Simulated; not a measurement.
# Sn3H2: a trial structure relaxed, part 2 of 3

Where does Sn3H2 go from the start given, A-type sesquioxide type (P-3m1, No. 164)?

DFT PBE, scalar-relativistic, plane waves, PAW. The steps go on from the part before.

## (3) Coarse relaxation

input.yaml reads:

```yaml
crystal:
  lattice:
    - [4.0166760158, 0.0, 0.0]
    - [-2.0083380079, 3.4785434685, 0.0]
    - [0.0, 0.0, 6.2492954256]
  atoms:
    - { symbol: Sn, position: [0.0, 0.0, 0.0] }
    - { symbol: Sn, position: [0.3333333333, 0.6666666667, 0.645] }
    - { symbol: Sn, position: [0.6666666667, 0.3333333333, 0.355] }
    - { symbol: H, position: [0.3333333333, 0.6666666667, 0.245] }
    - { symbol: H, position: [0.6666666667, 0.3333333333, 0.755] }
basis:
  ecutwfc: 420
kpoints:
  mp_grid: { grid: [6, 6, 4] }
hamiltonian:
  xc: pbe
scf:
  occupations: { method: gaussian, width: 0.1 }
  lower_state_search: "off"
output:
  forces: true
  stress: true
  eigenvalues: true
relax:
  adjacent_minimum: "off"
  f_tol: 0.04
  max_steps: 70
  cell: { stress_tol: 0.4 }
```

Command:

```sh
$ dft run input.yaml --threads 1 --pin off --max-ram 2560MiB --backend cpu --events-out ev --progress --plain --runs-dir out
```

The program printed:

```text
Warning: RAYON_NUM_THREADS=1 ignored (pool sized by the plan → 1); use --threads N
Engine: dft, x86_64-unknown-linux-gnu
Pseudopotentials: kind: paw
Pseudopotential: Sn, paw, valence charge 14, recommended cutoff 420 eV (normal), Sn.paw
Pseudopotential: H, paw, valence charge 1, recommended cutoff 420 eV (normal), H.paw
Functional definition: PBE
  parameter kappa = 0.804
  parameter beta = 0.06672455060314922
  exchange = pbe_x(kappa = kappa, mu = beta*pi^2/3)
  correlation = pbe_c(beta = beta)
Crystal: 5 atoms, lattice volume = 87.316 Å³
Basis set: ecut = 420 eV, 1701 PW (Γ), exchange–correlation on 54×54×90 points (8 copies of the dense FFT grid, shifted against one another)
Bands: 27, of which v1, the nominal top of the filled ones, is band 22 counted from 1 (21 counted from 0)
Symmetry: 12 space group operations
Space group: P-3m1 (ITA 164), of the structure as read, at distance tolerance 4.4e-5 Å
k-points: 24 of 144
Non-local potential: Sn, projectors of the file, l = 0: 2, l = 1: 2, l = 2: 2, l = 3: 2
Non-local potential: H, projectors of the file, l = 0: 2, l = 1: 1
PAW form: soft (Blöchl's): semilocal exchange-correlation on the pseudo side does not see the compensation charge
PAW one-centre angular grid: Sn, 590 points (default); XC on 64 Gauss nodes
PAW one-centre angular grid: H, 110 points (default); XC on 64 Gauss nodes
Initial density: superposition of atomic densities (neutral atoms: chi_scale 0, normalization atom), corrected by the library's trained network
Initial wavefunctions: pseudopotential atomic-orbital guess
Functional: x = pbe(κ = 0.804, μ = 0.2195149727645171), c = pbe(β = 0.06672455060314922)
SCF iter   1: F=—  HF=-18101.524739 eV  |F-HF|=—  |Δ(HF+E_count)|=         —  Δρ=2.65e-3  dr2=1.49e-2  ethr=1.77e-3  ⟨swp⟩=6.4  Hψ=2967  notcnv=0
preconditioner: auto → Kerker (q_TF=auto, 2.434 Å⁻¹)  [metal: Δε(μ)=0.035 eV  Ē_g=18.731 eV  σ=0.100 eV  W_gap=0.19  n_scr=22 (ndim 8)  ℏωp=26.4 eV  f_vac=0.000  D(μ)=2.29/eV (n_scr^D=22)]
SCF iter   2: F=—  HF=-18101.520751 eV  |F-HF|=—  |Δ(HF+E_count)|=   3.99e-3  Δρ=1.73e-3  dr2=6.00e-3  ethr=3.38e-5  ⟨swp⟩=2.1  Hψ=1293  notcnv=0
SCF iter   3: F=—  HF=-18101.520058 eV  |F-HF|=—  |Δ(HF+E_count)|=   6.93e-4  Δρ=8.24e-4  dr2=6.62e-4  ethr=1.36e-5  ⟨swp⟩=3.0  Hψ=1174  notcnv=0
SCF iter   4: F=—  HF=-18101.519862 eV  |F-HF|=—  |Δ(HF+E_count)|=   1.95e-4  Δρ=4.10e-4  dr2=1.72e-4  ethr=1.50e-6  ⟨swp⟩=2.2  Hψ=1150  notcnv=0
SCF iter   5: F=—  HF=-18101.519857 eV  |F-HF|=—  |Δ(HF+E_count)|=   5.36e-6  Δρ=1.17e-4  dr2=1.33e-5  ethr=3.91e-7  ⟨swp⟩=2.0  Hψ=1155  notcnv=0
SCF iter   6: F=—  HF=-18101.519854 eV  |F-HF|=—  |Δ(HF+E_count)|=   2.54e-6  Δρ=2.14e-5  dr2=1.05e-6  ethr=3.03e-8  ⟨swp⟩=2.0  Hψ=1146  notcnv=0
SCF iter   7: F=-18101.519854 eV  HF=-18101.519854 eV  |F-HF|=2.12e-8  |Δ(HF+E_count)|=   2.45e-8  Δρ=6.21e-6  dr2=4.41e-8  ethr=2.27e-10  ⟨swp⟩=6.1  Hψ=2843  notcnv=0
SCF 1 converged in 7 iterations: F = -18101.519854 eV  dr2 = 4.41e-8
relax step   1: F+E_penalty+E_count = -18101.51985448 eV  Δ(F+E_penalty+E_count) = +0.000e0 eV  max|allowed force component| = 1.084e0 eV/Å  Δτ_max = 0.0000 Å  P = +4.556 GPa  Ω = 87.316 Å³  (7 SCF iters, dr2 threshold 1.00e-7 eV, accepted)
Crystal: 5 atoms, lattice volume = 94.771 Å³
Basis set: ecut = 420 eV, 1809 PW (Γ), exchange–correlation on 54×54×90 points (8 copies of the dense FFT grid, shifted against one another)
Initial density: handed on by an earlier stage of this run
Initial wavefunctions: those handed on with the density
iter 1 solved again at ethr=4.81e-4 eV; its pass at ethr=3.10e-3 eV (dr2=2.12e-1 eV) is discarded
SCF iter   1: F=—  HF=-18101.875083 eV  |F-HF|=—  |Δ(HF+E_count)|=         —  Δρ=7.98e-3  dr2=2.11e-1  ethr=4.81e-4  ⟨swp⟩=1.0  Hψ=4124  notcnv=0
preconditioner: auto → Kerker (q_TF=auto, 2.401 Å⁻¹)  [metal: Δε(μ)=0.037 eV  Ē_g=18.542 eV  σ=0.100 eV  W_gap=0.20  n_scr=22 (ndim 8)  ℏωp=25.3 eV  f_vac=0.000  D(μ)=1.67/eV (n_scr^D=8)]
SCF iter   2: F=—  HF=-18101.854580 eV  |F-HF|=—  |Δ(HF+E_count)|=   2.05e-2  Δρ=5.10e-3  dr2=9.96e-2  ethr=4.80e-4  ⟨swp⟩=1.0  Hψ=648  notcnv=0
SCF iter   3: F=—  HF=-18101.836575 eV  |F-HF|=—  |Δ(HF+E_count)|=   1.80e-2  Δρ=8.16e-4  dr2=1.17e-3  ethr=2.26e-4  ⟨swp⟩=2.0  Hψ=866  notcnv=0
SCF iter   4: F=—  HF=-18101.836647 eV  |F-HF|=—  |Δ(HF+E_count)|=   7.19e-5  Δρ=3.52e-4  dr2=1.75e-4  ethr=2.66e-6  ⟨swp⟩=2.2  Hψ=865  notcnv=0
SCF iter   5: F=—  HF=-18101.836676 eV  |F-HF|=—  |Δ(HF+E_count)|=   2.90e-5  Δρ=9.61e-5  dr2=2.12e-5  ethr=3.97e-7  ⟨swp⟩=2.4  Hψ=963  notcnv=0
SCF iter   6: F=—  HF=-18101.836675 eV  |F-HF|=—  |Δ(HF+E_count)|=   9.44e-7  Δρ=2.95e-5  dr2=1.12e-6  ethr=4.82e-8  ⟨swp⟩=2.5  Hψ=1187  notcnv=0
SCF iter   7: F=-18101.836675 eV  HF=-18101.836675 eV  |F-HF|=3.19e-8  |Δ(HF+E_count)|=   2.05e-8  Δρ=1.06e-5  dr2=1.70e-7  ethr=1.14e-9  ⟨swp⟩=7.0  Hψ=3117  notcnv=0
SCF 2 converged in 7 iterations: F = -18101.836675 eV  dr2 = 1.70e-7
relax step   2: F+E_penalty+E_count = -18101.83667531 eV  Δ(F+E_penalty+E_count) = -3.168e-1 eV  max|allowed force component| = 1.357e-2 eV/Å  Δτ_max = 0.1934 Å  P = -0.774 GPa  Ω = 94.771 Å³  energy of the carried Pulay correction = -3.318e-3 eV  (7 SCF iters, dr2 threshold 5.00e-7 eV, accepted)
Crystal: 5 atoms, lattice volume = 94.902 Å³
Basis set: ecut = 420 eV, 1835 PW (Γ), exchange–correlation on 54×54×90 points (8 copies of the dense FFT grid, shifted against one another)
iter 1 solved again at ethr=2.97e-6 eV; its pass at ethr=3.10e-3 eV (dr2=1.31e-3 eV) is discarded
SCF iter   1: F=—  HF=-18101.914973 eV  |F-HF|=—  |Δ(HF+E_count)|=         —  Δρ=1.17e-3  dr2=1.30e-3  ethr=2.97e-6  ⟨swp⟩=2.2  Hψ=4185  notcnv=0
preconditioner: auto → Kerker (q_TF=auto, 2.400 Å⁻¹)  [metal: Δε(μ)=0.056 eV  Ē_g=18.491 eV  σ=0.100 eV  W_gap=0.31  n_scr=22 (ndim 8)  ℏωp=25.3 eV  f_vac=0.000  D(μ)=2.16/eV (n_scr^D=22)]
SCF iter   2: F=—  HF=-18101.914933 eV  |F-HF|=—  |Δ(HF+E_count)|=   4.06e-5  Δρ=7.32e-4  dr2=5.01e-4  ethr=2.96e-6  ⟨swp⟩=1.0  Hψ=648  notcnv=0
SCF iter   3: F=—  HF=-18101.914974 eV  |F-HF|=—  |Δ(HF+E_count)|=   4.17e-5  Δρ=1.16e-4  dr2=2.08e-5  ethr=1.14e-6  ⟨swp⟩=3.0  Hψ=1161  notcnv=0
SCF iter   4: F=—  HF=-18101.914980 eV  |F-HF|=—  |Δ(HF+E_count)|=   5.84e-6  Δρ=4.02e-5  dr2=3.16e-6  ethr=4.72e-8  ⟨swp⟩=2.0  Hψ=719  notcnv=0
SCF iter   5: F=-18101.914980 eV  HF=-18101.914980 eV  |F-HF|=3.53e-8  |Δ(HF+E_count)|=   9.64e-8  Δρ=1.10e-5  dr2=1.51e-7  ethr=1.14e-9  ⟨swp⟩=6.4  Hψ=2980  notcnv=0
SCF 3 converged in 5 iterations: F = -18101.914980 eV  dr2 = 1.51e-7
relax step   3: F+E_penalty+E_count = -18101.91498045 eV  Δ(F+E_penalty+E_count) = -7.831e-2 eV  max|allowed force component| = 1.011e-1 eV/Å  Δτ_max = 0.0131 Å  P = -0.957 GPa  Ω = 94.902 Å³  energy of the carried Pulay correction = -3.375e-3 eV  (5 SCF iters, dr2 threshold 5.00e-7 eV, accepted)
[... from here on, the SCF cycles and remarks between the steps are left out ...]
relax step   4: F+E_penalty+E_count = -18101.99351380 eV  Δ(F+E_penalty+E_count) = -7.853e-2 eV  max|allowed force component| = 1.745e-1 eV/Å  Δτ_max = 0.0025 Å  P = -1.193 GPa  Ω = 94.924 Å³  energy of the carried Pulay correction = -3.384e-3 eV  (5 SCF iters, dr2 threshold 5.00e-7 eV, accepted)
relax step   5: F+E_penalty+E_count = -18102.15392347 eV  Δ(F+E_penalty+E_count) = -1.604e-1 eV  max|allowed force component| = 1.740e-1 eV/Å  Δτ_max = 0.0654 Å  P = -0.830 GPa  Ω = 94.152 Å³  energy of the carried Pulay correction = -3.053e-3 eV  (6 SCF iters, dr2 threshold 5.00e-7 eV, accepted)
relax step   6: F+E_penalty+E_count = -18102.26875860 eV  Δ(F+E_penalty+E_count) = -1.148e-1 eV  max|allowed force component| = 1.980e-1 eV/Å  Δτ_max = 0.0491 Å  P = -0.281 GPa  Ω = 92.678 Å³  energy of the carried Pulay correction = -2.415e-3 eV  (5 SCF iters, dr2 threshold 5.00e-7 eV, accepted)
relax step   7: F+E_penalty+E_count = -18102.29737722 eV  Δ(F+E_penalty+E_count) = -2.862e-2 eV  max|allowed force component| = 1.207e-1 eV/Å  Δτ_max = 0.0452 Å  P = +0.004 GPa  Ω = 92.836 Å³  energy of the carried Pulay correction = -2.484e-3 eV  (6 SCF iters, dr2 threshold 5.00e-7 eV, accepted)
relax step   8: F+E_penalty+E_count = -18102.31530565 eV  Δ(F+E_penalty+E_count) = -1.793e-2 eV  max|allowed force component| = 6.826e-2 eV/Å  Δτ_max = 0.0790 Å  P = -0.417 GPa  Ω = 94.041 Å³  energy of the carried Pulay correction = -3.005e-3 eV  (5 SCF iters, dr2 threshold 5.00e-7 eV, accepted)
relax step   9: F+E_penalty+E_count = -18102.32194664 eV  Δ(F+E_penalty+E_count) = -6.641e-3 eV  max|allowed force component| = 2.747e-2 eV/Å  Δτ_max = 0.0687 Å  P = -0.457 GPa  Ω = 94.269 Å³  energy of the carried Pulay correction = -3.104e-3 eV  (5 SCF iters, dr2 threshold 5.00e-7 eV, accepted)
relax step  10: F+E_penalty+E_count = -18102.32464750 eV  Δ(F+E_penalty+E_count) = -2.701e-3 eV  max|allowed force component| = 1.027e-2 eV/Å  Δτ_max = 0.0316 Å  P = +0.204 GPa  Ω = 93.200 Å³  energy of the carried Pulay correction = -2.642e-3 eV  (5 SCF iters, dr2 threshold 5.00e-7 eV, accepted)
relax step  11: F+E_penalty+E_count = -18102.32653660 eV  Δ(F+E_penalty+E_count) = -1.889e-3 eV  max|allowed force component| = 2.105e-2 eV/Å  Δτ_max = 0.0285 Å  P = +0.075 GPa  Ω = 93.525 Å³  energy of the carried Pulay correction = -2.783e-3 eV  (6 SCF iters, dr2 threshold 4.28e-7 eV, accepted)
relax step  12: F+E_penalty+E_count = -18102.33329222 eV  Δ(F+E_penalty+E_count) = -6.756e-3 eV  max|allowed force component| = 4.482e-2 eV/Å  Δτ_max = 0.0566 Å  P = +0.100 GPa  Ω = 93.737 Å³  energy of the carried Pulay correction = -2.874e-3 eV  (8 SCF iters, accepted)
relax step  13: F+E_penalty+E_count = -18102.34870173 eV  Δ(F+E_penalty+E_count) = -1.541e-2 eV  max|allowed force component| = 7.954e-2 eV/Å  Δτ_max = 0.1177 Å  P = +0.125 GPa  Ω = 94.096 Å³  energy of the carried Pulay correction = -3.029e-3 eV  (7 SCF iters, dr2 threshold 1.26e-7 eV, accepted)
relax step  14: F+E_penalty+E_count = -18102.41692943 eV  Δ(F+E_penalty+E_count) = -6.823e-2 eV  max|allowed force component| = 1.666e-1 eV/Å  Δτ_max = 0.1679 Å  P = +0.211 GPa  Ω = 94.823 Å³  energy of the carried Pulay correction = -3.341e-3 eV  (7 SCF iters, dr2 threshold 5.00e-7 eV, accepted)
relax step  15: F+E_penalty+E_count = -18102.46039332 eV  Δ(F+E_penalty+E_count) = -4.346e-2 eV  max|allowed force component| = 2.933e-1 eV/Å  Δτ_max = 0.1951 Å  P = -0.062 GPa  Ω = 95.388 Å³  energy of the carried Pulay correction = -3.581e-3 eV  (6 SCF iters, dr2 threshold 5.00e-7 eV, accepted)
relax step  16: F+E_penalty+E_count = -18102.47981340 eV  Δ(F+E_penalty+E_count) = -1.942e-2 eV  max|allowed force component| = 2.854e-2 eV/Å  Δτ_max = 0.0564 Å  P = +0.226 GPa  Ω = 94.206 Å³  energy of the carried Pulay correction = -3.077e-3 eV  (5 SCF iters, dr2 threshold 5.00e-7 eV, accepted)
relax step  17: F+E_penalty+E_count = -18102.48126486 eV  Δ(F+E_penalty+E_count) = -1.451e-3 eV  max|allowed force component| = 8.809e-3 eV/Å  Δτ_max = 0.0157 Å  P = +0.032 GPa  Ω = 94.627 Å³  energy of the carried Pulay correction = -3.257e-3 eV  (5 SCF iters, dr2 threshold 5.00e-7 eV, accepted)
relax step  18: F+E_penalty+E_count = -18102.55050514 eV  Δ(F+E_penalty+E_count) = -6.924e-2 eV  max|allowed force component| = 6.174e-3 eV/Å  Δτ_max = 0.0000 Å  P = +0.983 GPa  Ω = 94.627 Å³  stress off target by 2.81e0 GPa  SCF on the basis re-selected at this cell (its energy is not comparable with the rows above)  (6 SCF iters)
relax step  19: F+E_penalty+E_count = -18102.57529353 eV  Δ(F+E_penalty+E_count) = -2.479e-2 eV  max|allowed force component| = 3.449e-2 eV/Å  Δτ_max = 0.0232 Å  P = +0.150 GPa  Ω = 96.181 Å³  energy of the carried Pulay correction = -6.571e-4 eV  (5 SCF iters, dr2 threshold 5.00e-7 eV, accepted)
relax step  20: F+E_penalty+E_count = -18102.58274308 eV  Δ(F+E_penalty+E_count) = -7.450e-3 eV  max|allowed force component| = 2.408e-2 eV/Å  Δτ_max = 0.0499 Å  P = +0.036 GPa  Ω = 96.942 Å³  energy of the carried Pulay correction = -9.909e-4 eV  (6 SCF iters, dr2 threshold 5.00e-7 eV, accepted)
relax step  21: F+E_penalty+E_count = -18102.58391190 eV  Δ(F+E_penalty+E_count) = -1.169e-3 eV  max|allowed force component| = 1.820e-2 eV/Å  Δτ_max = 0.0298 Å  P = +0.051 GPa  Ω = 97.469 Å³  energy of the carried Pulay correction = -1.227e-3 eV  (8 SCF iters, accepted)
Basis set: ecut = 420 eV, 1911 PW (Γ), exchange–correlation on 50×50×120 points (8 copies of the dense FFT grid, shifted against one another)
iter 1 solved again at ethr=1.95e-7 eV; its pass at ethr=3.10e-3 eV (dr2=8.59e-5 eV) is discarded
SCF iter   1: F=—  HF=-18102.585356 eV  |F-HF|=—  |Δ(HF+E_count)|=         —  Δρ=1.40e-4  dr2=1.31e-6  ethr=1.95e-7  ⟨swp⟩=3.1  Hψ=4517  notcnv=0
preconditioner: auto → Kerker (q_TF=auto, 2.390 Å⁻¹)  [metal: Δε(μ)=0.080 eV  Ē_g=18.576 eV  σ=0.100 eV  W_gap=0.43  n_scr=24 (ndim 8)  ℏωp=24.9 eV  f_vac=0.003  D(μ)=0.63/eV (n_scr^D=2)]
SCF iter   2: F=—  HF=-18102.585432 eV  |F-HF|=—  |Δ(HF+E_count)|=   7.51e-5  Δρ=7.28e-5  dr2=3.56e-7  ethr=2.97e-9  ⟨swp⟩=2.9  Hψ=1202  notcnv=0
SCF iter   3: F=—  HF=-18102.585460 eV  |F-HF|=—  |Δ(HF+E_count)|=   2.80e-5  Δρ=5.36e-6  dr2=3.20e-9  ethr=7.27e-12  ⟨swp⟩=5.5  Hψ=3246  notcnv=0
SCF iter   4: F=-18102.585460 eV  HF=-18102.585460 eV  |F-HF|=4.06e-9  |Δ(HF+E_count)|=   7.58e-8  Δρ=8.30e-7  dr2=4.22e-10  ethr=7.27e-12  ⟨swp⟩=4.1  Hψ=1952  notcnv=0
SCF 22 converged in 4 iterations: F = -18102.585460 eV  dr2 = 4.22e-10
relax step  22: F+E_penalty+E_count = -18102.58545964 eV  Δ(F+E_penalty+E_count) = -1.548e-3 eV  max|allowed force component| = 1.873e-2 eV/Å  Δτ_max = 0.0000 Å  P = +0.050 GPa  Ω = 97.469 Å³  stress off target by 6.73e-2 GPa  SCF on the basis re-selected at this cell (its energy is not comparable with the rows above)  (4 SCF iters)
basis re-selected at this cell: Δ(F+E_penalty+E_count) = -1.548e-3 eV, ΔP = -0.002 GPa vs the last step (what re-selecting the basis moved, of the pressure what is left beyond the Pulay correction that the steps carried, after the strain that the cell walked since its last selection, with what the two solves' SCF thresholds leave and, on support functions, any second-order correction that the steps lacked; it is no measure of the basis error at this ecutwfc). The dense FFT grid was sized anew with the basis: this SCF ran on 25×25×60 points, the steps before it on 25×25×54, so part of this shift can come from that change (see relax.cell in the input reference). This SCF's stress stands 6.73e-2 GPa from its target on what of the cell is left free (relax.cell.stress_tol is 4.00e-1 GPa) and its largest allowed force component is 1.87e-2 eV/Å (relax.f_tol is 4.00e-2 eV/Å): within both
SCF converged after 4 iterations
Free energy (F): -18102.585460 eV
Harris-Foulkes:  -18102.585460 eV  (|F-HF|=4.06e-9)
Internal energy: -18102.582328 eV  (E = F + TS)
E sigma→0 (E₀):  -18102.583894 eV
Entropy (-TS):   -0.003132 eV (-0.626 meV/atom)
Fermi energy:    8.872959 eV
--- Per-component energies (eV) ---
  E_band       = -317.701456
  E_kinetic    = 582.042464
  E_local      = -2881.032614  (includes V_loc(G=0)·N_el)
  E_nonlocal   = -95.657883
  E_hartree    = 1722.676415
  E_xc         = -1165.620983
  E_vxc        = -310.706313  (∫ρ·V_xc dr)
  E_paw        = -12404.143772  (= ΣΔE_a)
  E_vpaw       = -1057.696832  (= ΣTr[D̂ρ^β])
  E_aug_tail   = -0.002086  (compensation charges beyond the density's cutoff)
  E_ewald      = -3860.843870
  E_smearing   = -0.003132  (= −TS)
  E_closure    = 0.000000  (closes the sum)
  Σ components = -18102.585460   (vs F -18102.585460, Δ=0.00e0)
--- Forces (eV/Å), atoms counted from 1 ---
  atom   1  Sn    -0.00000000     0.00000000     0.00000000
  atom   2  Sn     0.00000000    -0.00000000     0.01020642
  atom   3  Sn    -0.00000000     0.00000000    -0.01020642
  atom   4  H      0.00000000     0.00000000     0.01873269
  atom   5  H     -0.00000000    -0.00000000    -0.01873269
  max |Σ_I F_I| component: 7.40e-17 eV/Å
--- Stress (GPa, compression-positive) ---
        0.040612       0.000000       0.000000
       -0.000000       0.040612      -0.000000
        0.000000      -0.000000       0.067340
  P = ⅓ Tr σ = 0.0495 GPa (0.495 kbar)
--- Band table (eV; the first three rows and the last of 24) ---
  k-point 0: bands = ["-12.6624", "-12.6624", "-12.6525", "-12.6471", "-12.6445", "-12.6445", "-12.6281", "-12.6281", "-12.5994", "-12.5994", "-12.4860", "-12.4860", "-12.4711", "-12.4221", "-12.4221", "-2.0159", "-0.4536", "0.7576", "6.4085", "8.2718", "11.2301", "12.4682", "12.7309", "12.7309", "13.0197", "13.0197", "14.4944"]
  k-point 1: bands = ["-12.6601", "-12.6601", "-12.6520", "-12.6477", "-12.6447", "-12.6447", "-12.6275", "-12.6275", "-12.6029", "-12.6029", "-12.4858", "-12.4858", "-12.4711", "-12.4213", "-12.4213", "-1.8879", "-0.9195", "1.3653", "5.3924", "9.2597", "11.5758", "12.4606", "12.6195", "12.6195", "13.2481", "13.2481", "14.3041"]
  k-point 2: bands = ["-12.6577", "-12.6577", "-12.6514", "-12.6483", "-12.6447", "-12.6447", "-12.6269", "-12.6269", "-12.6067", "-12.6067", "-12.4857", "-12.4857", "-12.4710", "-12.4206", "-12.4206", "-1.5394", "-1.4773", "1.9555", "4.5776", "9.8387", "12.4527", "12.5555", "12.5555", "12.7864", "13.3933", "13.5033", "13.5033"]
  k-point 23: bands = ["-12.6547", "-12.6547", "-12.6405", "-12.6339", "-12.6228", "-12.6228", "-12.6136", "-12.6136", "-12.6096", "-12.6073", "-12.4620", "-12.4620", "-12.4381", "-12.4381", "-12.4129", "2.6689", "2.6689", "2.8185", "3.6345", "3.6345", "5.9811", "7.7244", "7.7244", "8.8445", "10.1602", "10.1602", "10.9144"]
--- Relaxed structure (20 steps of the walk, 20 accepted, 2 SCFs on fresh bases) ---
  F+E_penalty+E_count = -18102.58545964 eV   max|allowed force component| = 1.873e-2 eV/Å   (the final SCF, on the basis selected at the relaxed cell)
  cell:  # Å, volume = 97.4693 Å³
    - [3.6732917086840184, 6.945798413814997e-33, 1.283438705384689e-16]
    - [-1.8366458543420092, 3.1811639352311083, -6.417193526923445e-17]
    - [1.996822148213159e-16, -9.110948189048644e-33, 8.341159432012981]
  atoms:
    - { symbol: Sn, position: [4.847725430095677e-34, -1.5963859749458465e-34, 1.2075036634669274e-18] }
    - { symbol: Sn, position: [0.33333333333333326, 0.6666666666666665, 0.7012873889403572] }
    - { symbol: Sn, position: [0.6666666666666666, 0.33333333333333326, 0.29871261105964264] }
    - { symbol: H, position: [0.3333333333333333, 0.6666666666666665, 0.36821680944551605] }
    - { symbol: H, position: [0.6666666666666667, 0.33333333333333326, 0.6317831905544836] }
```

It took 36 s on 1 thread of Intel Xeon 6975P-C (Granite Rapids), shared host; peak memory 0.4 GiB.

Step by step:

```
step  E - E(step 1) (eV/cell)  largest force component (eV/Å)  pressure (GPa)  volume (Å³)
   1                   0.0000                          1.0835            4.56        87.32
   2                  -0.3168                          0.0136           -0.77        94.77
   3                  -0.3951                          0.1011           -0.96        94.90
   4                  -0.4737                          0.1745           -1.19        94.92
   5                  -0.6341                          0.1740           -0.83        94.15
   6                  -0.7489                          0.1980           -0.28        92.68
   7                  -0.7775                          0.1207            0.00        92.84
   8                  -0.7955                          0.0683           -0.42        94.04
   9                  -0.8021                          0.0275           -0.46        94.27
  10                  -0.8048                          0.0103            0.20        93.20
  11                  -0.8067                          0.0211            0.07        93.52
  12                  -0.8134                          0.0448            0.10        93.74
  13                  -0.8288                          0.0795            0.12        94.10
  14                  -0.8971                          0.1666            0.21        94.82
  15                  -0.9405                          0.2933           -0.06        95.39
  16                  -0.9600                          0.0285            0.23        94.21
  17                  -0.9614                          0.0088            0.03        94.63
  18                  -1.0307                          0.0062            0.98        94.63
  19                  -1.0554                          0.0345            0.15        96.18
  20                  -1.0629                          0.0241            0.04        96.94
  21                  -1.0641                          0.0182            0.05        97.47
  22                  -1.0656                          0.0187            0.05        97.47
```

Step 1 is the start. Steps 18, 22 each repeat the geometry before them on a plane-wave basis chosen anew, so the energy can jump there without any move.

|  | before | after | change |
| --- | --- | --- | --- |
| a (Å) | 4.017 | 3.673 | -8.5 % |
| b (Å) | 4.017 | 3.673 | -8.5 % |
| c (Å) | 6.249 | 8.341 | +33.5 % |
| volume (Å³/atom) | 17.46 | 19.49 | +11.6 % |
| shortest distance (Å) | 2.419 | 2.199 | -9.1 % |
| space group (0.01 Å) | P-3m1 | P-3m1 | same |

The end holds layers, chains or molecules that no bond joins, and this functional has no dispersion term, so the space between them comes out too large.

Forces and stress were held to the start's 12 operations: a distortion of lower symmetry was not tested.

(Part 2 of 3 ends here.)
